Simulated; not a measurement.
# ZnH4Pt: one candidate structure, part 2 of 3

Where does ZnH4Pt go from the start given, zircon type (I4_1/amd, No. 141)?

DFT PBE, scalar-relativistic, plane waves, PAW. Earlier steps stand in the parts before.

**4. The relaxation**

input.yaml

```yaml
crystal:
  lattice:
    - [-3.4115798805, 3.4115798805, 2.5602096916]
    - [3.4115798805, -3.4115798805, 2.5602096916]
    - [3.4115798805, 3.4115798805, -2.5602096916]
  atoms:
    - { symbol: Zn, position: [0.75, 0.25, 0.5] }
    - { symbol: Zn, position: [0.0, 0.0, 0.0] }
    - { symbol: H, position: [0.1189109244, 0.319527212, 0.7993837124] }
    - { symbol: H, position: [0.069527212, 0.7701434996, 0.7006162876] }
    - { symbol: H, position: [0.5201434996, 0.319527212, 0.2006162876] }
    - { symbol: H, position: [0.069527212, 0.3689109244, 0.2993837124] }
    - { symbol: H, position: [0.6310890756, 0.930472788, 0.7006162876] }
    - { symbol: H, position: [0.680472788, 0.8810890756, 0.2006162876] }
    - { symbol: H, position: [0.2298565004, 0.930472788, 0.2993837124] }
    - { symbol: H, position: [0.680472788, 0.4798565004, 0.7993837124] }
    - { symbol: Pt, position: [0.25, 0.75, 0.5] }
    - { symbol: Pt, position: [0.5, 0.5, 0.0] }
basis:
  ecutwfc: 420
kpoints:
  mp_grid: { grid: [10, 10, 10] }
hamiltonian:
  xc: pbe
scf:
  occupations: { method: gaussian, width: 0.1 }
output:
  forces: true
  stress: true
  eigenvalues: true
relax:
  adjacent_minimum: "off"
  f_tol: 0.01
  max_steps: 80
  cell: { stress_tol: 0.05 }
```

The run is started by

```bash
$ dft run input.yaml --threads 1 --pin off --max-ram 2560MiB --backend cpu --events-out ev --progress --plain --runs-dir out
```

Output:

```text
Warning: RAYON_NUM_THREADS=1 ignored (pool sized by the plan → 1); use --threads N
[... 10 set-up lines as earlier in the session ...]
Crystal: 12 atoms, lattice volume = 119.192 Å³
Basis set: ecut = 420 eV, 2349 PW (Γ), exchange–correlation on 80×80×80 points (8 copies of the dense FFT grid, shifted against one another)
Bands: 46, of which v1, the nominal top of the filled ones, is band 34 counted from 1 (33 counted from 0)
[... 1 set-up line as earlier in the session ...]
Space group: I41/amd (ITA 141), of the structure as read, at distance tolerance 4.9e-5 Å
k-points: 102 of 1000
[... 10 set-up lines as earlier in the session ...]
SCF iter   1: F=—  HF=-31807.986381 eV  |F-HF|=—  |Δ(HF+E_count)|=         —  Δρ=6.33e-3  dr2=3.00e-2  ethr=1.77e-3  ⟨swp⟩=5.4  Hψ=18666  notcnv=0  defer=143
preconditioner: auto → LDOS  [metal: Δε(μ)=0.005 eV  Ē_g=10.898 eV  σ=0.100 eV  W_gap=0.03  n_scr=34 (ndim 8)  ℏωp=24.5 eV  f_vac=0.050  D(μ)=2.52/eV (n_scr^D=16)  β→1.0]
SCF iter   2: F=—  HF=-31807.985602 eV  |F-HF|=—  |Δ(HF+E_count)|=   7.80e-4  Δρ=2.02e-3  dr2=3.57e-3  ethr=4.41e-5  ⟨swp⟩=2.3  Hψ=8719  notcnv=0  defer=255
SCF iter   3: F=—  HF=-31807.984999 eV  |F-HF|=—  |Δ(HF+E_count)|=   6.03e-4  Δρ=7.75e-4  dr2=5.72e-4  ethr=5.25e-6  ⟨swp⟩=2.0  Hψ=7653  notcnv=0  defer=255
SCF iter   4: F=—  HF=-31807.984881 eV  |F-HF|=—  |Δ(HF+E_count)|=   1.18e-4  Δρ=3.73e-4  dr2=1.10e-4  ethr=8.41e-7  ⟨swp⟩=2.0  Hψ=6752  notcnv=0  defer=255
SCF iter   5: F=—  HF=-31807.984839 eV  |F-HF|=—  |Δ(HF+E_count)|=   4.18e-5  Δρ=5.10e-5  dr2=2.63e-6  ethr=1.62e-7  ⟨swp⟩=2.0  Hψ=6284  notcnv=0  defer=255
SCF iter   6: F=—  HF=-31807.984841 eV  |F-HF|=—  |Δ(HF+E_count)|=   1.76e-6  Δρ=1.13e-5  dr2=1.45e-7  ethr=3.87e-9  ⟨swp⟩=2.0  Hψ=6843  notcnv=0  defer=255
SCF iter   7: F=-31807.984841 eV  HF=-31807.984841 eV  |F-HF|=1.99e-9  |Δ(HF+E_count)|=   1.22e-7  Δρ=2.22e-6  dr2=4.48e-9  ethr=1.47e-10  ⟨swp⟩=9.4  Hψ=20879  notcnv=0
SCF 1 converged in 7 iterations: F = -31807.984841 eV  dr2 = 4.48e-9
relax step   1: F+E_penalty+E_count = -31807.98484074 eV  Δ(F+E_penalty+E_count) = +0.000e0 eV  max|allowed force component| = 2.836e-2 eV/Å  Δτ_max = 0.0000 Å  P = -0.209 GPa  Ω = 119.192 Å³  (7 SCF iters, dr2 threshold 1.00e-7 eV, accepted)
Crystal: 12 atoms, lattice volume = 119.122 Å³
Basis set: ecut = 420 eV, 2357 PW (Γ), exchange–correlation on 80×80×80 points (8 copies of the dense FFT grid, shifted against one another)
[... 2 set-up lines as earlier in the session ...]
iter 1 solved again at ethr=1.86e-6 eV; its pass at ethr=3.10e-3 eV (dr2=1.26e-3 eV) is discarded
SCF iter   1: F=—  HF=-31807.991083 eV  |F-HF|=—  |Δ(HF+E_count)|=         —  Δρ=1.20e-3  dr2=1.07e-3  ethr=1.86e-6  ⟨swp⟩=2.6  Hψ=20528  notcnv=0
preconditioner: auto → LDOS  [metal: Δε(μ)=0.030 eV  Ē_g=10.912 eV  σ=0.100 eV  W_gap=0.17  n_scr=34 (ndim 8)  ℏωp=24.5 eV  f_vac=0.046  D(μ)=2.38/eV (n_scr^D=16)  β→1.0]
SCF iter   2: F=—  HF=-31807.990878 eV  |F-HF|=—  |Δ(HF+E_count)|=   2.04e-4  Δρ=2.94e-4  dr2=4.92e-5  ethr=1.57e-6  ⟨swp⟩=2.0  Hψ=7244  notcnv=0
SCF iter   3: F=—  HF=-31807.990899 eV  |F-HF|=—  |Δ(HF+E_count)|=   2.04e-5  Δρ=2.95e-4  dr2=6.09e-5  ethr=7.24e-8  ⟨swp⟩=2.0  Hψ=7356  notcnv=0
SCF iter   4: F=—  HF=-31807.990868 eV  |F-HF|=—  |Δ(HF+E_count)|=   3.10e-5  Δρ=4.97e-5  dr2=2.00e-6  ethr=7.24e-8  ⟨swp⟩=2.0  Hψ=7224  notcnv=0
SCF iter   5: F=-31807.990867 eV  HF=-31807.990867 eV  |F-HF|=3.51e-8  |Δ(HF+E_count)|=   7.08e-7  Δρ=9.42e-6  dr2=7.34e-8  ethr=1.76e-9  ⟨swp⟩=6.0  Hψ=20368  notcnv=0
SCF 2 converged in 5 iterations: F = -31807.990867 eV  dr2 = 7.34e-8
relax step   2: F+E_penalty+E_count = -31807.99086678 eV  Δ(F+E_penalty+E_count) = -6.026e-3 eV  max|allowed force component| = 2.119e-2 eV/Å  Δτ_max = 0.0101 Å  P = +0.076 GPa  Ω = 119.122 Å³  energy of the carried Pulay correction = +8.028e-5 eV  (5 SCF iters, dr2 threshold 1.20e-6 eV, accepted)
Crystal: 12 atoms, lattice volume = 121.224 Å³
Basis set: ecut = 420 eV, 2373 PW (Γ), exchange–correlation on 80×80×80 points (8 copies of the dense FFT grid, shifted against one another)
iter 1 solved again at ethr=3.50e-5 eV; its pass at ethr=3.10e-3 eV (dr2=2.38e-2 eV) is discarded
SCF iter   1: F=—  HF=-31808.001146 eV  |F-HF|=—  |Δ(HF+E_count)|=         —  Δρ=4.74e-3  dr2=2.74e-2  ethr=3.50e-5  ⟨swp⟩=2.3  Hψ=21002  notcnv=0
preconditioner: auto → LDOS  [metal: Δε(μ)=0.007 eV  Ē_g=10.893 eV  σ=0.100 eV  W_gap=0.04  n_scr=32 (ndim 8)  ℏωp=24.3 eV  f_vac=0.059  D(μ)=2.24/eV (n_scr^D=16)  β→1.0]
SCF iter   2: F=—  HF=-31807.995666 eV  |F-HF|=—  |Δ(HF+E_count)|=   5.48e-3  Δρ=1.27e-3  dr2=1.40e-3  ethr=3.50e-5  ⟨swp⟩=2.0  Hψ=6254  notcnv=0
SCF iter   3: F=—  HF=-31807.995623 eV  |F-HF|=—  |Δ(HF+E_count)|=   4.30e-5  Δρ=6.65e-4  dr2=4.70e-4  ethr=2.06e-6  ⟨swp⟩=2.0  Hψ=8123  notcnv=0
SCF iter   4: F=—  HF=-31807.995505 eV  |F-HF|=—  |Δ(HF+E_count)|=   1.18e-4  Δρ=3.19e-4  dr2=1.07e-4  ethr=6.91e-7  ⟨swp⟩=2.0  Hψ=6582  notcnv=0
SCF iter   5: F=—  HF=-31807.995478 eV  |F-HF|=—  |Δ(HF+E_count)|=   2.75e-5  Δρ=4.82e-5  dr2=2.64e-6  ethr=1.58e-7  ⟨swp⟩=2.0  Hψ=7133  notcnv=0
SCF iter   6: F=—  HF=-31807.995475 eV  |F-HF|=—  |Δ(HF+E_count)|=   2.71e-6  Δρ=1.33e-5  dr2=1.83e-7  ethr=3.88e-9  ⟨swp⟩=2.6  Hψ=8380  notcnv=0
SCF iter   7: F=-31807.995475 eV  HF=-31807.995475 eV  |F-HF|=4.22e-9  |Δ(HF+E_count)|=   1.02e-8  Δρ=2.75e-6  dr2=6.79e-9  ethr=1.38e-10  ⟨swp⟩=5.6  Hψ=19353  notcnv=0
SCF 3 converged in 7 iterations: F = -31807.995475 eV  dr2 = 6.79e-9
relax step   3: F+E_penalty+E_count = -31807.99547504 eV  Δ(F+E_penalty+E_count) = -4.608e-3 eV  max|allowed force component| = 2.663e-2 eV/Å  Δτ_max = 0.0382 Å  P = +0.018 GPa  Ω = 121.224 Å³  energy of the carried Pulay correction = -2.300e-3 eV  (7 SCF iters, dr2 threshold 9.40e-8 eV, accepted)
iter 1 solved again at ethr=1.97e-5 eV; its pass at ethr=3.10e-3 eV (dr2=1.34e-2 eV) is discarded
SCF iter   1: F=—  HF=-31808.004238 eV  |F-HF|=—  |Δ(HF+E_count)|=         —  Δρ=4.28e-3  dr2=1.37e-2  ethr=1.97e-5  ⟨swp⟩=2.3  Hψ=19091  notcnv=0
preconditioner: auto → LDOS  [metal: Δε(μ)=0.018 eV  Ē_g=10.911 eV  σ=0.100 eV  W_gap=0.10  n_scr=32 (ndim 8)  ℏωp=24.3 eV  f_vac=0.060  D(μ)=2.27/eV (n_scr^D=16)  β→1.0]
SCF iter   2: F=—  HF=-31808.002395 eV  |F-HF|=—  |Δ(HF+E_count)|=   1.84e-3  Δρ=1.33e-3  dr2=1.73e-3  ethr=1.97e-5  ⟨swp⟩=2.6  Hψ=7491  notcnv=0
SCF iter   3: F=—  HF=-31808.002303 eV  |F-HF|=—  |Δ(HF+E_count)|=   9.16e-5  Δρ=9.13e-4  dr2=6.60e-4  ethr=2.55e-6  ⟨swp⟩=2.0  Hψ=7349  notcnv=0
SCF iter   4: F=—  HF=-31808.002028 eV  |F-HF|=—  |Δ(HF+E_count)|=   2.76e-4  Δρ=2.60e-4  dr2=8.17e-5  ethr=9.70e-7  ⟨swp⟩=2.0  Hψ=6384  notcnv=0
SCF iter   5: F=—  HF=-31808.002010 eV  |F-HF|=—  |Δ(HF+E_count)|=   1.78e-5  Δρ=6.42e-5  dr2=4.55e-6  ethr=1.20e-7  ⟨swp⟩=2.2  Hψ=5997  notcnv=0
SCF iter   6: F=-31808.002010 eV  HF=-31808.002010 eV  |F-HF|=6.47e-9  |Δ(HF+E_count)|=   2.52e-7  Δρ=6.33e-6  dr2=3.74e-8  ethr=1.27e-9  ⟨swp⟩=7.4  Hψ=24770  notcnv=0
SCF 4 converged in 6 iterations: F = -31808.002010 eV  dr2 = 3.74e-8
relax step   4: F+E_penalty+E_count = -31808.00200957 eV  Δ(F+E_penalty+E_count) = -6.535e-3 eV  max|allowed force component| = 2.017e-2 eV/Å  Δτ_max = 0.0483 Å  P = +0.433 GPa  Ω = 121.224 Å³  energy of the carried Pulay correction = -2.300e-3 eV  (6 SCF iters, dr2 threshold 8.64e-7 eV, accepted)
Crystal: 12 atoms, lattice volume = 121.734 Å³
Basis set: ecut = 420 eV, 2389 PW (Γ), exchange–correlation on 80×80×80 points (8 copies of the dense FFT grid, shifted against one another)
iter 1 solved again at ethr=7.43e-6 eV; its pass at ethr=3.10e-3 eV (dr2=5.05e-3 eV) is discarded
SCF iter   1: F=—  HF=-31808.004571 eV  |F-HF|=—  |Δ(HF+E_count)|=         —  Δρ=2.48e-3  dr2=5.58e-3  ethr=7.43e-6  ⟨swp⟩=2.0  Hψ=20247  notcnv=0
preconditioner: auto → LDOS  [metal: Δε(μ)=0.018 eV  Ē_g=10.889 eV  σ=0.100 eV  W_gap=0.10  n_scr=32 (ndim 8)  ℏωp=24.3 eV  f_vac=0.060  D(μ)=2.34/eV (n_scr^D=16)  β→1.0]
SCF iter   2: F=—  HF=-31808.003852 eV  |F-HF|=—  |Δ(HF+E_count)|=   7.19e-4  Δρ=9.23e-4  dr2=9.48e-4  ethr=7.43e-6  ⟨swp⟩=2.7  Hψ=7868  notcnv=0
SCF iter   3: F=—  HF=-31808.003708 eV  |F-HF|=—  |Δ(HF+E_count)|=   1.44e-4  Δρ=3.86e-4  dr2=1.33e-4  ethr=1.39e-6  ⟨swp⟩=2.0  Hψ=7241  notcnv=0
SCF iter   4: F=—  HF=-31808.003662 eV  |F-HF|=—  |Δ(HF+E_count)|=   4.59e-5  Δρ=1.45e-4  dr2=1.81e-5  ethr=1.96e-7  ⟨swp⟩=2.0  Hψ=6845  notcnv=0
SCF iter   5: F=-31808.003655 eV  HF=-31808.003656 eV  |F-HF|=5.73e-7  |Δ(HF+E_count)|=   6.45e-6  Δρ=3.15e-5  dr2=7.99e-7  ethr=1.76e-9  ⟨swp⟩=5.7  Hψ=25867  notcnv=0
SCF 5 converged in 5 iterations: F = -31808.003655 eV  dr2 = 7.99e-7
relax step   5: F+E_penalty+E_count = -31808.00365514 eV  Δ(F+E_penalty+E_count) = -1.646e-3 eV  max|allowed force component| = 9.960e-3 eV/Å  Δτ_max = 0.0264 Å  P = -0.098 GPa  Ω = 121.734 Å³  energy of the carried Pulay correction = -2.872e-3 eV  (5 SCF iters, dr2 threshold 1.20e-6 eV, accepted)
Crystal: 12 atoms, lattice volume = 121.456 Å³
iter 1 solved again at ethr=2.04e-6 eV; its pass at ethr=3.10e-3 eV (dr2=1.39e-3 eV) is discarded
SCF iter   1: F=—  HF=-31808.004481 eV  |F-HF|=—  |Δ(HF+E_count)|=         —  Δρ=1.24e-3  dr2=1.46e-3  ethr=2.04e-6  ⟨swp⟩=2.9  Hψ=18406  notcnv=0
preconditioner: auto → LDOS  [metal: Δε(μ)=0.014 eV  Ē_g=10.894 eV  σ=0.100 eV  W_gap=0.08  n_scr=32 (ndim 8)  ℏωp=24.3 eV  f_vac=0.057  D(μ)=2.33/eV (n_scr^D=16)  β→1.0]
SCF iter   2: F=—  HF=-31808.004266 eV  |F-HF|=—  |Δ(HF+E_count)|=   2.15e-4  Δρ=4.55e-4  dr2=1.99e-4  ethr=2.04e-6  ⟨swp⟩=2.3  Hψ=7444  notcnv=0
SCF iter   3: F=—  HF=-31808.004245 eV  |F-HF|=—  |Δ(HF+E_count)|=   2.13e-5  Δρ=2.74e-4  dr2=5.97e-5  ethr=2.93e-7  ⟨swp⟩=2.0  Hψ=7307  notcnv=0
SCF iter   4: F=—  HF=-31808.004216 eV  |F-HF|=—  |Δ(HF+E_count)|=   2.93e-5  Δρ=6.99e-5  dr2=6.22e-6  ethr=8.79e-8  ⟨swp⟩=2.0  Hψ=6425  notcnv=0
SCF iter   5: F=—  HF=-31808.004214 eV  |F-HF|=—  |Δ(HF+E_count)|=   1.34e-6  Δρ=1.66e-5  dr2=3.33e-7  ethr=9.15e-9  ⟨swp⟩=2.1  Hψ=6042  notcnv=0
SCF iter   6: F=-31808.004214 eV  HF=-31808.004214 eV  |F-HF|=3.20e-10  |Δ(HF+E_count)|=   6.65e-9  Δρ=1.73e-6  dr2=3.04e-9  ethr=1.04e-10  ⟨swp⟩=7.0  Hψ=21069  notcnv=0
SCF 6 converged in 6 iterations: F = -31808.004214 eV  dr2 = 3.04e-9
relax step   6: F+E_penalty+E_count = -31808.00421438 eV  Δ(F+E_penalty+E_count) = -5.592e-4 eV  max|allowed force component| = 1.586e-3 eV/Å  Δτ_max = 0.0122 Å  P = -0.011 GPa  Ω = 121.456 Å³  energy of the carried Pulay correction = -2.560e-3 eV  (6 SCF iters, dr2 threshold 7.07e-8 eV, accepted)
[... 1 set-up line as earlier in the session ...]
iter 1 solved again at ethr=1.70e-7 eV; its pass at ethr=3.10e-3 eV (dr2=1.15e-4 eV) is discarded
SCF iter   1: F=—  HF=-31808.004795 eV  |F-HF|=—  |Δ(HF+E_count)|=         —  Δρ=2.94e-4  dr2=3.08e-6  ethr=1.70e-7  ⟨swp⟩=3.0  Hψ=30692  notcnv=0
preconditioner: auto → LDOS  [metal: Δε(μ)=0.016 eV  Ē_g=10.894 eV  σ=0.100 eV  W_gap=0.09  n_scr=32 (ndim 8)  ℏωp=24.3 eV  f_vac=0.058  D(μ)=2.33/eV (n_scr^D=16)  β→1.0]
SCF iter   2: F=—  HF=-31808.006743 eV  |F-HF|=—  |Δ(HF+E_count)|=   1.95e-3  Δρ=4.70e-5  dr2=1.72e-6  ethr=4.52e-9  ⟨swp⟩=2.0  Hψ=7367  notcnv=0
SCF iter   3: F=—  HF=-31808.006741 eV  |F-HF|=—  |Δ(HF+E_count)|=   1.97e-6  Δρ=3.88e-5  dr2=9.68e-7  ethr=2.52e-9  ⟨swp⟩=2.0  Hψ=7356  notcnv=0
SCF iter   4: F=—  HF=-31808.006742 eV  |F-HF|=—  |Δ(HF+E_count)|=   1.02e-6  Δρ=1.43e-5  dr2=1.36e-7  ethr=1.42e-9  ⟨swp⟩=2.0  Hψ=6174  notcnv=0
SCF iter   5: F=—  HF=-31808.006742 eV  |F-HF|=—  |Δ(HF+E_count)|=   1.13e-7  Δρ=3.50e-6  dr2=8.13e-9  ethr=2.00e-10  ⟨swp⟩=2.0  Hψ=6314  notcnv=0
SCF iter   6: F=—  HF=-31808.006742 eV  |F-HF|=—  |Δ(HF+E_count)|=   5.61e-9  Δρ=3.74e-7  dr2=9.23e-11  ethr=1.00e-12  ⟨swp⟩=4.5  Hψ=20813  notcnv=0
SCF iter   7: F=-31808.006742 eV  HF=-31808.006742 eV  |F-HF|=1.09e-11  |Δ(HF+E_count)|=  1.09e-11  Δρ=2.76e-8  dr2=5.57e-13  ethr=1.00e-12  ⟨swp⟩=4.0  Hψ=14000  notcnv=0
SCF 7 converged in 7 iterations: F = -31808.006742 eV  dr2 = 5.57e-13
relax step   7: F+E_penalty+E_count = -31808.00674209 eV  Δ(F+E_penalty+E_count) = -2.528e-3 eV  max|allowed force component| = 1.599e-3 eV/Å  Δτ_max = 0.0000 Å  P = +0.005 GPa  Ω = 121.456 Å³  stress off target by 2.39e-2 GPa  SCF on the basis re-selected at this cell (its energy is not comparable with the rows above)  (7 SCF iters)
basis re-selected at this cell: Δ(F+E_penalty+E_count) = -2.528e-3 eV, ΔP = +0.016 GPa vs the last step (what re-selecting the basis moved, of the pressure what is left beyond the Pulay correction that the steps carried, after the strain that the cell walked since its last selection, with what the two solves' SCF thresholds leave and, on support functions, any second-order correction that the steps lacked; it is no measure of the basis error at this ecutwfc). This SCF's stress stands 2.39e-2 GPa from its target on what of the cell is left free (relax.cell.stress_tol is 5.00e-2 GPa) and its largest allowed force component is 1.60e-3 eV/Å (relax.f_tol is 1.00e-2 eV/Å): within both
SCF converged after 7 iterations
Free energy (F): -31808.006742 eV
Harris-Foulkes:  -31808.006742 eV  (|F-HF|=1.09e-11)
Internal energy: -31807.995112 eV  (E = F + TS)
E sigma→0 (E₀):  -31808.000927 eV
Entropy (-TS):   -0.011630 eV (-0.969 meV/atom)
Fermi energy:    7.777124 eV
--- Per-component energies (eV) ---
  E_band       = -801.772177
  E_kinetic    = 1638.739217
  E_local      = -9210.876318  (includes V_loc(G=0)·N_el)
  E_nonlocal   = 1634.665031
  E_hartree    = 3654.270713
  E_xc         = -866.729834
  E_vxc        = -798.393570  (∫ρ·V_xc dr)
  E_paw        = -22566.295965  (= ΣΔE_a)
  E_vpaw       = -1374.438731  (= ΣTr[D̂ρ^β])
  E_aug_tail   = -0.009259  (compensation charges beyond the density's cutoff)
  E_ewald      = -6091.758696
  E_smearing   = -0.011630  (= −TS)
  E_closure    = 0.000000  (closes the sum)
  Σ components = -31808.006742   (vs F -31808.006742, Δ=0.00e0)
--- Forces (eV/Å), atoms counted from 1 ---
  atom   1  Zn    -0.00000000    -0.00000000     0.00000000
  atom   2  Zn     0.00000000    -0.00000000     0.00000000
  atom   3  H      0.00000000    -0.00044890    -0.00159923
  atom   4  H      0.00044890    -0.00000000    -0.00159923
  atom   5  H      0.00000000     0.00044890    -0.00159923
  atom   6  H     -0.00044890    -0.00000000    -0.00159923
  atom   7  H      0.00000000     0.00044890     0.00159923
  atom   8  H      0.00044890     0.00000000     0.00159923
  atom   9  H      0.00000000    -0.00044890     0.00159923
  atom  10  H     -0.00044890    -0.00000000     0.00159923
  atom  11  Pt    -0.00000000    -0.00000000     0.00000000
  atom  12  Pt    -0.00000000     0.00000000     0.00000000
  max |Σ_I F_I| component: 3.02e-17 eV/Å
--- Stress (GPa, compression-positive) ---
        0.019800      -0.000000      -0.000000
       -0.000000       0.019800       0.000000
       -0.000000       0.000000      -0.023909
  P = ⅓ Tr σ = 0.0052 GPa (0.052 kbar)
--- Band table (eV; the first three rows and the last of 102) ---
  k-point 0: bands = ["-91.2766", "-91.2764", "-45.7762", "-45.7757", "-45.3858", "-45.3858", "-45.3806", "-45.3806", "-2.4707", "-0.5393", "-0.0987", "-0.0389", "-0.0389", "-0.0053", "-0.0053", "0.1924", "0.4792", "0.5245", "0.5991", "1.7361", "1.7361", "2.2646", "2.4253", "2.5334", "2.5334", "2.6934", "4.0931", "4.1115", "4.2315", "5.0734", "5.3866", "5.3866", "6.0066", "7.2175", "8.8459", "9.8054", "9.8054", "10.2815", "12.0520", "12.0520", "12.6420", "12.6420", "12.8461", "13.7146", "16.6635", "17.7713"]
  k-point 1: bands = ["-91.2766", "-91.2764", "-45.7762", "-45.7757", "-45.3857", "-45.3857", "-45.3807", "-45.3807", "-2.4216", "-0.5597", "-0.1182", "-0.0549", "-0.0498", "-0.0228", "0.0294", "0.2127", "0.4825", "0.5332", "0.5970", "1.5915", "1.7131", "2.2912", "2.3773", "2.5318", "2.5586", "2.7733", "3.9702", "4.0948", "4.2567", "5.0575", "5.4753", "5.6193", "5.9786", "7.1338", "8.9073", "9.5304", "9.7235", "10.5575", "11.8914", "11.9010", "12.5208", "12.8027", "13.0949", "14.1610", "16.7086", "17.8313"]
  k-point 2: bands = ["-91.2766", "-91.2764", "-45.7762", "-45.7757", "-45.3853", "-45.3853", "-45.3811", "-45.3811", "-2.2769", "-0.6345", "-0.1450", "-0.0954", "-0.0767", "-0.0612", "0.1012", "0.2620", "0.4918", "0.5449", "0.5910", "1.2866", "1.6769", "2.2794", "2.3513", "2.5310", "2.5864", "2.8727", "3.7779", "4.0943", "4.3348", "5.0103", "5.7309", "5.9223", "6.0979", "6.9185", "9.0850", "9.0975", "9.3673", "10.9539", "11.5691", "11.9093", "12.4520", "13.2426", "13.5223", "15.0823", "16.6147", "17.3256"]
  k-point 101: bands = ["-91.2765", "-91.2765", "-45.7760", "-45.7760", "-45.3862", "-45.3862", "-45.3802", "-45.3802", "-1.2981", "-1.2981", "-0.0694", "-0.0694", "0.0290", "0.0290", "0.0848", "0.0848", "0.5554", "0.5554", "0.9004", "0.9004", "1.4882", "1.4882", "2.6192", "2.6192", "2.6697", "2.6697", "3.8252", "3.8252", "4.7569", "4.7569", "4.7721", "4.7721", "6.3736", "6.3736", "10.2055", "10.2055", "10.8686", "10.8686", "13.5900", "13.5900", "13.8152", "13.8152", "14.6936", "14.6936", "16.4700", "16.4700"]
--- Relaxed structure (6 steps of the walk, 6 accepted, 1 SCFs on fresh bases) ---
  F+E_penalty+E_count = -31808.00674209 eV   max|allowed force component| = 1.599e-3 eV/Å   (the final SCF, on the basis selected at the relaxed cell)
  cell:  # Å, volume = 121.4561 Å³
    - [-3.4622440900801577, 3.4622440900801577, 2.5330507845297108]
    - [3.4622440900801577, -3.4622440900801577, 2.5330507845297108]
    - [3.4622440900801577, 3.4622440900801577, -2.5330507845297108]
  atoms:
    - { symbol: Zn, position: [0.7500000000000001, 0.24999999999999994, 0.5000000000000001] }
    - { symbol: Zn, position: [5.646423812042952e-19, 4.375221365712889e-19, -1.2712024463300622e-19] }
    - { symbol: H, position: [0.11128206303184004, 0.30233971107726676, 0.8089423519545733] }
    - { symbol: H, position: [0.052339711077266676, 0.7433973591226932, 0.6910576480454268] }
    - { symbol: H, position: [0.4933973591226932, 0.30233971107726665, 0.1910576480454267] }
    - { symbol: H, position: [0.052339711077266676, 0.3612820630318401, 0.30894235195457337] }
    - { symbol: H, position: [0.63871793696816, 0.9476602889227332, 0.6910576480454268] }
    - { symbol: H, position: [0.6976602889227334, 0.8887179369681601, 0.19105764804542671] }
    - { symbol: H, position: [0.25660264087730655, 0.9476602889227331, 0.3089423519545733] }
    - { symbol: H, position: [0.6976602889227332, 0.5066026408773067, 0.8089423519545733] }
    - { symbol: Pt, position: [0.24999999999999994, 0.7500000000000001, 0.5000000000000001] }
    - { symbol: Pt, position: [0.49999999999999994, 0.49999999999999994, -1.2712024463300613e-19] }
```

It took 8.2 min on 1 thread of AMD EPYC (Zen 3), shared host; peak memory 0.71 GiB.

Relaxation path:

| step | E - E(step 1) (eV/cell) | largest force component (eV/Å) | pressure (GPa) | volume (Å³) |
| --- | --- | --- | --- | --- |
| 1 | 0.0000 | 0.0284 | -0.21 | 119.19 |
| 2 | -0.0060 | 0.0212 | 0.08 | 119.12 |
| 3 | -0.0106 | 0.0266 | 0.02 | 121.22 |
| 4 | -0.0172 | 0.0202 | 0.43 | 121.22 |
| 5 | -0.0188 | 0.0100 | -0.10 | 121.73 |
| 6 | -0.0194 | 0.0016 | -0.01 | 121.46 |
| 7 | -0.0219 | 0.0016 | 0.01 | 121.46 |

Step 1 is the start. Step 7 repeats the geometry before it on a plane-wave basis chosen anew for that cell, so its energy need not be comparable with the rows above.

Lengths and angles in the start's conventional setting:

|  | before | after | change |
| --- | --- | --- | --- |
| a (Å) | 6.823 | 6.924 | +1.5 % |
| b (Å) | 6.823 | 6.924 | +1.5 % |
| c (Å) | 5.120 | 5.066 | -1.1 % |
| volume (Å³/atom) | 9.93 | 10.12 | +1.9 % |
| shortest distance (Å) | 1.652 | 1.659 | +0.5 % |
| space group (0.01 Å) | I4_1/amd | I4_1/amd | same |

The run keeps the 16 symmetry operations of the start, so it could not have lowered the symmetry.

(Continued in part 3 of 3.)
